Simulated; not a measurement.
# NiRu2: a trial structure relaxed, part 3 of 3

Where does NiRu2 go from the start given, cubic Laves (C15) type (Fd-3m, No. 227)?

DFT r2SCAN, scalar-relativistic, plane waves, PAW. The steps go on from the part before.

### 4 The relaxation

input.yaml

```yaml
crystal:
  lattice:
    - [0.0, 3.5186521378, 3.5186521378]
    - [3.5186521378, 0.0, 3.5186521378]
    - [3.5186521378, 3.5186521378, 0.0]
  atoms:
    - { symbol: Ni, position: [0.5, 0.5, 0.5], spin: 1.13 }
    - { symbol: Ni, position: [0.75, 0.75, 0.75], spin: 1.13 }
    - { symbol: Ru, position: [0.125, 0.125, 0.125], spin: 1.3 }
    - { symbol: Ru, position: [0.625, 0.125, 0.125], spin: 1.3 }
    - { symbol: Ru, position: [0.125, 0.125, 0.625], spin: 1.3 }
    - { symbol: Ru, position: [0.125, 0.625, 0.125], spin: 1.3 }
basis:
  ecutwfc: 500
kpoints:
  mp_grid: { grid: [10, 10, 10] }
hamiltonian:
  xc: r2scan
scf:
  occupations: { method: gaussian, width: 0.1 }
output:
  forces: true
  stress: true
  eigenvalues: true
  populations: true
magnetization:
  spin_polarized: true
relax:
  adjacent_minimum: "off"
  f_tol: 0.01
  max_steps: 80
  cell: { stress_tol: 0.05 }
```

On the command line:

```
dft run input.yaml --threads 1 --pin off --max-ram 2560MiB --backend cpu --events-out ev --progress --plain --runs-dir out
```

What it wrote:

```text
Warning: RAYON_NUM_THREADS=1 ignored (pool sized by the plan → 1); use --threads N
Engine: dft, x86_64-unknown-linux-gnu
Pseudopotentials: kind: paw
Pseudopotential: Ni, paw, valence charge 18, recommended cutoff 500 eV (meta_gga), Ni.paw
Pseudopotential: Ru, paw, valence charge 16, recommended cutoff 500 eV (meta_gga), Ru.paw
Functional definition: r2SCAN
  parameter k0 = 0.174
  parameter k1 = 0.065
  parameter a1 = 4.9479
  exchange = r2scan_x(k0 = k0, k1 = k1, a1 = a1)
  correlation = r2scan_c
Crystal: 6 atoms, lattice volume = 87.128 Å³
Basis set: ecut = 500 eV, 2229 PW (Γ), exchange–correlation on 160×160×160 points (64 copies of the dense FFT grid, shifted against one another)
Bands: 65, of which v1, the nominal top of the filled ones, is band 50 counted from 1 (49 counted from 0)
Symmetry: 48 space group operations
Space group: Fd-3m (ITA 227), of the structure as read, at distance tolerance 4.4e-5 Å
Magnetic group: BNS 227.128 (UNI 1630), of the structure as read, at distance tolerance 4.4e-5 Å
k-points: 47 of 1000
Non-local potential: Ni, projectors of the file, l = 0: 3, l = 1: 2, l = 2: 3, l = 3: 1
Non-local potential: Ru, projectors of the file, l = 0: 3, l = 1: 2, l = 2: 2, l = 3: 1
PAW form: soft (Blöchl's): semilocal exchange-correlation on the pseudo side does not see the compensation charge
PAW frozen core: Ni, regenerated for the run's functional (the file was generated under x = pbe(κ = 0.804, μ = 0.2195149727645171), c = pbe(β = 0.06672455060314922))
PAW frozen core: Ru, regenerated for the run's functional (the file was generated under x = pbe(κ = 0.804, μ = 0.2195149727645171), c = pbe(β = 0.06672455060314922))
PAW one-centre angular grid: Ni, 590 points (default); XC on 160 Gauss nodes
PAW one-centre angular grid: Ru, 590 points (default); XC on 160 Gauss nodes
Initial density: superposition of atomic densities (chi_scale 0.1, normalization cell)
Starting moments: Σ|m| = 7.46 μB on 6 of 6 sites
Initial wavefunctions: pseudopotential atomic-orbital guess
Functional: x = r2scan, c = r2scan; τ floored in thin density (d = 2e-4 eV/Å³)
SCF iter   1: F=—  HF=-35248.988287 eV  |F-HF|=—  |Δ(HF+E_count)|=         —  Δρ=5.44e-2 (↑5.44e-2 ↓5.18e-2)  dr2=1.00e1  dr2_τ=8.34e-2  dr2_m=2.64e-1  M=6.099 μB ∫|m|=6.257 μB  β_m=1.00  ethr=3.10e-3  ⟨swp⟩=5.2  Hψ=19712  notcnv=0  defer=92
Mixer restart at iter 1: flushing history
preconditioner: auto → Kerker (q_TF=auto, 2.792 Å⁻¹)  [metal: Δε(μ)=0.005 eV  Ē_g=7.529 eV  σ=0.100 eV  W_gap=0.03  n_scr=26 (ndim 8)  ℏωp=28.7 eV  f_vac=0.000  D(μ)=9.80/eV (n_scr^D=136)]
spin=Collinear: Kerker preconditioning applied to the charge; magnetization (m = ρ↑ − ρ↓) channel mixes plain (no charge-response kernel on spin).
SCF iter   2: F=—  HF=-35248.477851 eV  |F-HF|=—  |Δ(HF+E_count)|=   5.10e-1  Δρ=3.36e-2 (↑2.92e-2 ↓3.36e-2)  dr2=4.01e0  dr2_τ=2.39e-2  dr2_m=3.13e-2  M=5.992 μB ∫|m|=6.378 μB  β_m=0.77  ethr=3.10e-3  ⟨swp⟩=2.5  Hψ=11221  notcnv=0  defer=565  κ⁻¹=1.0e0(r=1)
SCF iter   3: F=—  HF=-35248.698509 eV  |F-HF|=—  |Δ(HF+E_count)|=   2.21e-1  Δρ=1.31e-2 (↑1.06e-2 ↓1.31e-2)  dr2=3.91e-1  dr2_τ=2.97e-3  dr2_m=3.44e-2  M=5.997 μB ∫|m|=6.686 μB  β_m=1.00  ethr=3.10e-3  ⟨swp⟩=2.3  Hψ=10528  notcnv=0  defer=575  κ⁻¹=4.2e-2(r=2)
SCF iter   4: F=—  HF=-35248.882698 eV  |F-HF|=—  |Δ(HF+E_count)|=   1.84e-1  Δρ=7.22e-3 (↑6.84e-3 ↓7.22e-3)  dr2=1.07e-1  dr2_τ=1.86e-3  dr2_m=4.72e-3  M=6.124 μB ∫|m|=6.755 μB  β_m=1.00  ethr=3.91e-4  ⟨swp⟩=2.7  Hψ=10410  notcnv=0  defer=552  κ⁻¹=1.1e-2(r=3)
SCF iter   5: F=—  HF=-35248.958142 eV  |F-HF|=—  |Δ(HF+E_count)|=         —  Δρ=9.58e-3 (↑9.58e-3 ↓8.77e-3)  dr2=3.58e-2  dr2_τ=5.08e-3  dr2_m=5.30e-2  M=6.798 μB ∫|m|=7.367 μB  β_m=1.00  ethr=1.07e-4  ⟨swp⟩=2.9  Hψ=11136  notcnv=0  defer=552
Mixer restart at iter 5: flushing history
SCF iter   6: F=—  HF=-35248.925289 eV  |F-HF|=—  |Δ(HF+E_count)|=   3.29e-2  Δρ=6.58e-3 (↑2.45e-3 ↓6.58e-3)  dr2=3.54e-2  dr2_τ=4.83e-4  dr2_m=1.12e-2  M=6.882 μB ∫|m|=7.495 μB  β_m=1.00  ethr=5.00e-5  ⟨swp⟩=2.0  Hψ=10244  notcnv=0  defer=552
SCF iter   7: F=—  HF=-35248.928943 eV  |F-HF|=—  |Δ(HF+E_count)|=   3.65e-3  Δρ=2.34e-3 (↑1.91e-3 ↓2.34e-3)  dr2=1.80e-2  dr2_τ=8.43e-5  dr2_m=3.92e-4  M=6.908 μB ∫|m|=7.538 μB  β_m=1.00  ethr=3.54e-5  ⟨swp⟩=2.0  Hψ=6985  notcnv=0  defer=548  κ⁻¹=1.0e0(r=1)
SCF iter   8: F=—  HF=-35248.936012 eV  |F-HF|=—  |Δ(HF+E_count)|=   7.07e-3  Δρ=1.55e-3 (↑1.07e-3 ↓1.55e-3)  dr2=9.57e-3  dr2_τ=2.06e-5  dr2_m=1.61e-4  M=6.948 μB ∫|m|=7.592 μB  β_m=1.00  ethr=1.80e-5  ⟨swp⟩=1.4  Hψ=6845  notcnv=0  defer=548  κ⁻¹=9.7e-2(r=2)
SCF iter   9: F=—  HF=-35248.936559 eV  |F-HF|=—  |Δ(HF+E_count)|=   5.46e-4  Δρ=1.01e-3 (↑8.26e-4 ↓1.01e-3)  dr2=1.64e-3  dr2_τ=2.25e-5  dr2_m=2.03e-4  M=6.993 μB ∫|m|=7.653 μB  β_m=1.00  ethr=9.57e-6  ⟨swp⟩=2.0  Hψ=9716  notcnv=0  defer=550  κ⁻¹=5.4e-3(r=3)
SCF iter  10: F=—  HF=-35248.938364 eV  |F-HF|=—  |Δ(HF+E_count)|=   1.81e-3  Δρ=3.23e-4 (↑3.23e-4 ↓3.10e-4)  dr2=1.74e-4  dr2_τ=3.33e-6  dr2_m=1.39e-5  M=6.928 μB ∫|m|=7.576 μB  β_m=1.00  ethr=1.64e-6  ⟨swp⟩=2.0  Hψ=11039  notcnv=0  defer=548  κ⁻¹=1.3e-3(r=4)
SCF iter  11: F=—  HF=-35248.938648 eV  |F-HF|=—  |Δ(HF+E_count)|=   2.83e-4  Δρ=3.66e-4 (↑1.64e-4 ↓3.66e-4)  dr2=1.42e-4  dr2_τ=9.24e-7  dr2_m=1.23e-5  M=6.909 μB ∫|m|=7.557 μB  β_m=1.00  ethr=1.74e-7  ⟨swp⟩=2.0  Hψ=10818  notcnv=0  defer=548  κ⁻¹=4.2e-4(r=5)
SCF iter  12: F=—  HF=-35248.938685 eV  |F-HF|=—  |Δ(HF+E_count)|=   3.75e-5  Δρ=1.86e-4 (↑1.39e-4 ↓1.86e-4)  dr2=6.24e-5  dr2_τ=6.85e-7  dr2_m=2.64e-6  M=6.912 μB ∫|m|=7.561 μB  β_m=1.00  ethr=1.42e-7  ⟨swp⟩=1.4  Hψ=6183  notcnv=0  defer=548  κ⁻¹=2.7e-4(r=6)
SCF iter  13: F=—  HF=-35248.938729 eV  |F-HF|=—  |Δ(HF+E_count)|=   4.39e-5  Δρ=5.24e-5 (↑4.89e-5 ↓5.24e-5)  dr2=7.87e-6  dr2_τ=5.38e-8  dr2_m=1.13e-7  M=6.922 μB ∫|m|=7.572 μB  β_m=1.00  ethr=6.24e-8  ⟨swp⟩=2.1  Hψ=9840  notcnv=0  defer=548  κ⁻¹=1.7e-5(r=7)
SCF iter  14: F=—  HF=-35248.938730 eV  |F-HF|=—  |Δ(HF+E_count)|=   1.31e-6  Δρ=5.07e-5 (↑5.07e-5 ↓4.21e-5)  dr2=1.81e-6  dr2_τ=8.36e-8  dr2_m=7.29e-7  M=6.923 μB ∫|m|=7.572 μB  β_m=1.00  ethr=7.87e-9  ⟨swp⟩=2.0  Hψ=10801  notcnv=0  defer=548  κ⁻¹=5.7e-6(r=8)
SCF iter  15: F=—  HF=-35248.938732 eV  |F-HF|=—  |Δ(HF+E_count)|=   1.59e-6  Δρ=4.13e-5 (↑2.96e-5 ↓4.13e-5)  dr2=1.46e-6  dr2_τ=3.56e-8  dr2_m=3.04e-7  M=6.919 μB ∫|m|=7.569 μB  β_m=1.00  ethr=1.81e-9  ⟨swp⟩=2.0  Hψ=10811  notcnv=0  defer=548  κ⁻¹=6.1e-6(r=8)
SCF iter  16: F=—  HF=-35248.938735 eV  |F-HF|=—  |Δ(HF+E_count)|=   2.79e-6  Δρ=2.76e-5 (↑2.76e-5 ↓1.50e-5)  dr2=3.51e-7  dr2_τ=9.56e-9  dr2_m=1.70e-7  M=6.915 μB ∫|m|=7.565 μB  β_m=1.00  ethr=1.46e-9  ⟨swp⟩=2.0  Hψ=10778  notcnv=0  defer=548  κ⁻¹=4.6e-6(r=8)
SCF iter  17: F=—  HF=-35248.938735 eV  |F-HF|=—  |Δ(HF+E_count)|=   1.86e-7  Δρ=1.59e-5 (↑1.52e-5 ↓1.59e-5)  dr2=2.08e-7  dr2_τ=2.69e-9  dr2_m=3.39e-8  M=6.914 μB ∫|m|=7.564 μB  β_m=1.00  ethr=3.51e-10  ⟨swp⟩=2.0  Hψ=10783  notcnv=0  defer=548  κ⁻¹=2.3e-5(r=8)
SCF iter  18: F=—  HF=-35248.938735 eV  |F-HF|=—  |Δ(HF+E_count)|=   3.89e-7  Δρ=1.26e-5 (↑5.52e-6 ↓1.26e-5)  dr2=1.80e-7  dr2_τ=7.92e-10  dr2_m=1.75e-8  M=6.915 μB ∫|m|=7.564 μB  β_m=1.00  ethr=2.08e-10  ⟨swp⟩=2.0  Hψ=10828  notcnv=0  defer=548  κ⁻¹=4.9e-5(r=8)
SCF iter  19: F=—  HF=-35248.938735 eV  |F-HF|=—  |Δ(HF+E_count)|=   7.89e-9  Δρ=5.37e-6 (↑2.84e-6 ↓5.37e-6)  dr2=1.66e-8  dr2_τ=3.00e-10  dr2_m=5.67e-9  M=6.915 μB ∫|m|=7.564 μB  β_m=1.00  ethr=1.80e-10  ⟨swp⟩=2.0  Hψ=8338  notcnv=0  defer=548  κ⁻¹=8.8e-5(r=8)
SCF iter  20: F=-35248.938735 eV  HF=-35248.938735 eV  |F-HF|=3.16e-9  |Δ(HF+E_count)|=   1.80e-8  Δρ=6.68e-6 (↑3.05e-6 ↓6.68e-6)  dr2=3.43e-8  dr2_τ=5.54e-10  dr2_m=1.01e-8  M=6.915 μB ∫|m|=7.564 μB  ethr=1.66e-11  ⟨swp⟩=8.7  Hψ=23868  notcnv=0
SCF 1 converged in 20 iterations: F = -35248.938735 eV  dr2 = 3.43e-8
relax step   1: F+E_penalty+E_count = -35248.93873502 eV  Δ(F+E_penalty+E_count) = +0.000e0 eV  max|allowed force component| = 1.503e-17 eV/Å  Δτ_max = 0.0000 Å  P = +0.569 GPa  Ω = 87.128 Å³  (20 SCF iters, dr2 threshold 1.00e-7 eV, accepted)
[... 23 lines left out ...]
relax step   2: F+E_penalty+E_count = -35248.93878902 eV  Δ(F+E_penalty+E_count) = -5.399e-5 eV  max|allowed force component| = 3.566e-17 eV/Å  Δτ_max = 0.0000 Å  P = -0.224 GPa  Ω = 87.495 Å³  energy of the carried Pulay correction = -3.371e-4 eV  (15 SCF iters, dr2 threshold 6.00e-7 eV, accepted)
[... 20 lines left out ...]
relax step   3: F+E_penalty+E_count = -35248.93895736 eV  Δ(F+E_penalty+E_count) = -1.683e-4 eV  max|allowed force component| = 3.238e-17 eV/Å  Δτ_max = 0.0000 Å  P = -0.000 GPa  Ω = 87.391 Å³  energy of the carried Pulay correction = -2.418e-4 eV  (15 SCF iters, dr2 threshold 1.25e-7 eV, accepted)
[... 23 lines left out ...]
relax step   4: F+E_penalty+E_count = -35248.93922748 eV  Δ(F+E_penalty+E_count) = -2.701e-4 eV  max|allowed force component| = 1.831e-17 eV/Å  Δτ_max = 0.0000 Å  P = +0.002 GPa  Ω = 87.391 Å³  stress off target by 1.68e-3 GPa  SCF on the basis re-selected at this cell (its energy is not comparable with the rows above)  (18 SCF iters)
basis re-selected at this cell: Δ(F+E_penalty+E_count) = -2.701e-4 eV, ΔP = +0.002 GPa vs the last step (what re-selecting the basis moved, of the pressure what is left beyond the Pulay correction that the steps carried, after the strain that the cell walked since its last selection, with what the two solves' SCF thresholds leave and, on support functions, any second-order correction that the steps lacked; it is no measure of the basis error at this ecutwfc). This SCF's stress stands 1.68e-3 GPa from its target on what of the cell is left free (relax.cell.stress_tol is 5.00e-2 GPa) and its largest allowed force component is 1.83e-17 eV/Å (relax.f_tol is 1.00e-2 eV/Å): within both
SCF converged after 18 iterations
Stability not checked: this state was not tested for a lower state beside it, because the mixer in use, unlike msr1, does not test its closes by its own steps (another_mixer; see scf.mixing.algorithm and scf.lower_state_search)
Magnetization: 6.9610 μB (53.4805 up, 46.5195 down)
Absolute magnetization: 7.6178 μB (∫|ρ↑−ρ↓|, with the PAW one-centre terms)
Spin contamination: 0.1457 ħ² per cell (⟨S²⟩ above its minimum at these occupations)
Per-site moments (μB) at R_I (Å): [(1.0406387985541163, 1.204682304746189), (1.0406387985541157, 1.2046823047461885), (1.1860155501309044, 1.027356521411261), (1.186015550130903, 1.0273565214112608), (1.1860155501309027, 1.0273565214112608), (1.186015550130902, 1.0273565214112608)]
Free energy (F): -35248.939227 eV
Harris-Foulkes:  -35248.939227 eV  (|F-HF|=0.00e0)
Internal energy: -35248.898047 eV  (E = F + TS)
E sigma→0 (E₀):  -35248.918637 eV
Entropy (-TS):   -0.041180 eV (-6.863 meV/atom)
Fermi energy:    18.500627 eV
--- Per-component energies (eV) ---
  E_band       = -1168.566411
  E_kinetic    = 2619.551877
  E_local      = -13419.563649  (includes V_loc(G=0)·N_el)
  E_nonlocal   = 2673.282394
  E_hartree    = 5108.043190
  E_xc         = -888.384965
  E_vxc        = -1292.238011  (∫ρ·V_xc dr)
  E_paw        = -17217.526769  (= ΣΔE_a)
  E_vpaw       = -2057.595316  (= ΣTr[D̂ρ^β])
  E_aug_tail   = 0.000862  (compensation charges beyond the density's cutoff)
  E_vtau       = 91.909402  (kinetic-family band-sum trace: ∫τ·v_τ [+ j·A + Jᵃ·Aᵃ] dr)
  E_ewald      = -14122.457029
  E_core_change = -1.843960  (= ΣΔE_core)
  E_smearing   = -0.041180  (= −TS)
  E_closure    = -0.000000  (closes the sum)
  Σ components = -35248.939227   (vs F -35248.939227, Δ=0.00e0)
--- Forces (eV/Å), atoms counted from 1 ---
  atom   1  Ni     0.00000000     0.00000000     0.00000000
  atom   2  Ni    -0.00000000    -0.00000000    -0.00000000
  atom   3  Ru    -0.00000000    -0.00000000    -0.00000000
  atom   4  Ru     0.00000000     0.00000000    -0.00000000
  atom   5  Ru    -0.00000000     0.00000000    -0.00000000
  atom   6  Ru     0.00000000     0.00000000    -0.00000000
  max |Σ_I F_I| component: 9.25e-18 eV/Å
--- Stress (GPa, compression-positive) ---
        0.001684       0.000000       0.000000
        0.000000       0.001684      -0.000000
        0.000000      -0.000000       0.001684
  P = ⅓ Tr σ = 0.0017 GPa (0.017 kbar)
--- Band table (eV; the first three rows and the last of 94) ---
  k-point 0 ↑: bands = ["-89.1128", "-89.1118", "-57.2398", "-56.9383", "-56.9383", "-56.9383", "-48.0180", "-48.0180", "-48.0180", "-48.0128", "-48.0128", "-48.0128", "-27.6148", "-26.7817", "-26.7817", "-26.7817", "-26.5282", "-26.5282", "-25.9035", "-25.9035", "-25.9035", "-25.7063", "-25.7063", "-25.7063", "10.1605", "10.9727", "12.4150", "12.4150", "12.4150", "13.6921", "13.6921", "13.6921", "13.7903", "13.7903", "15.7228", "15.7228", "16.1296", "16.1296", "16.1296", "16.1402", "16.1402", "16.1402", "16.2743", "16.2743", "17.8048", "17.8048", "17.8048", "18.3051", "18.3051", "18.3051", "18.4071", "18.4071", "21.3008", "21.4510", "21.4510", "21.4510", "21.6134", "21.6134", "21.6134", "24.9569", "25.8565", "25.8565", "26.3422", "26.3507", "26.3507"]
[... 3 lines left out ...]
--- Relaxed structure (3 steps of the walk, 3 accepted, 1 SCFs on fresh bases) ---
  F+E_penalty+E_count = -35248.93922748 eV   max|allowed force component| = 1.831e-17 eV/Å   (the final SCF, on the basis selected at the relaxed cell)
  cell:  # Å, volume = 87.3910 Å³
    - [-3.1846075205597433e-35, 3.522185517508486, 3.522185517508486]
    - [3.522185517508486, 5.095372032895593e-35, 3.522185517508486]
    - [3.522185517508486, 3.522185517508486, 1.8470723619246515e-34]
  atoms:
    - { symbol: Ni, position: [0.5, 0.5, 0.5] }
    - { symbol: Ni, position: [0.7500000000000001, 0.7500000000000001, 0.7500000000000001] }
    - { symbol: Ru, position: [0.125, 0.125, 0.125] }
    - { symbol: Ru, position: [0.6250000000000001, 0.125, 0.12499999999999994] }
    - { symbol: Ru, position: [0.125, 0.125, 0.6250000000000001] }
    - { symbol: Ru, position: [0.125, 0.6250000000000001, 0.12499999999999994] }
--- Löwdin populations: 6 sites ---
  site symbol       q [e]    m [muB]
     0     Ni     17.4696     0.9823
     1     Ni     17.4696     0.9823
     2     Ru     16.0961     1.3021
     3     Ru     16.0961     1.3021
     4     Ru     16.0961     1.3021
     5     Ru     16.0961     1.3021
  spilling = 0.006766 (of n_electrons = 100.000000)
```

It took 3.7 min on 1 thread of Intel Xeon 6975P-C (Granite Rapids), shared host; peak memory 1.1 GiB.

Relaxation path:

```csv
step,E - E(step 1) (eV/cell),largest force component (eV/Å),pressure (GPa),volume (Å³)
1,0.0000,0.0000,0.57,87.13
2,-0.0001,0.0000,-0.22,87.49
3,-0.0002,0.0000,0.00,87.39
4,-0.0005,0.0000,0.00,87.39
```

Step 1 is the start. Step 4 repeats the geometry before it on a plane-wave basis chosen anew for that cell, so its energy need not be comparable with the rows above.

Lengths and angles in the start's conventional setting:

|  | before | after | change |
| --- | --- | --- | --- |
| a (Å) | 7.037 | 7.044 | +0.1 % |
| b (Å) | 7.037 | 7.044 | +0.1 % |
| c (Å) | 7.037 | 7.044 | +0.1 % |
| volume (Å³/atom) | 14.52 | 14.57 | +0.3 % |
| shortest distance (Å) | 2.488 | 2.491 | +0.1 % |
| space group (0.01 Å) | Fd-3m | Fd-3m | same |

Forces and stress were held to the start's 48 operations: a distortion of lower symmetry was not tested.

By site:

```
atom  moment in the atom's sphere (μB)  Löwdin electrons
 Ni1                              1.04             17.47
 Ni2                              1.04             17.47
 Ru3                              1.19             16.10
 Ru4                              1.19             16.10
 Ru5                              1.19             16.10
 Ru6                              1.19             16.10
```

The Löwdin counts miss 0.68 of the 100 electrons, which the atomic orbitals do not span, so they are no charges.

### 5 Results

What follows sums up all 3 parts. Changes of volume or cell count from the first structure of part 1.

Formation energies count from the elements, computed with the same settings in runs not shown here.

```
                          quantity                                                                      value
               cell (conventional)  a = 7.044 Å, b = 7.044 Å, c = 7.044 Å, α = 90.00°, β = 90.00°, γ = 90.00°
                       space group                                                            Fd-3m (No. 227)
                            volume                                                              14.57 Å³/atom
                   gap on the mesh                                                               none (metal)
formation energy from the elements                                                             +0.749 eV/atom
                    largest moment                                                                    1.19 μB
```

What this shows: The space group stayed Fd-3m, and from the first guess the volume went from 11.99 to 14.57 Å³/atom. The formation energy of +0.75 eV/atom is positive, so the elements lie lower than this structure; another structure of the compound can lie lower. The magnetic state reached may not be the lowest one. 
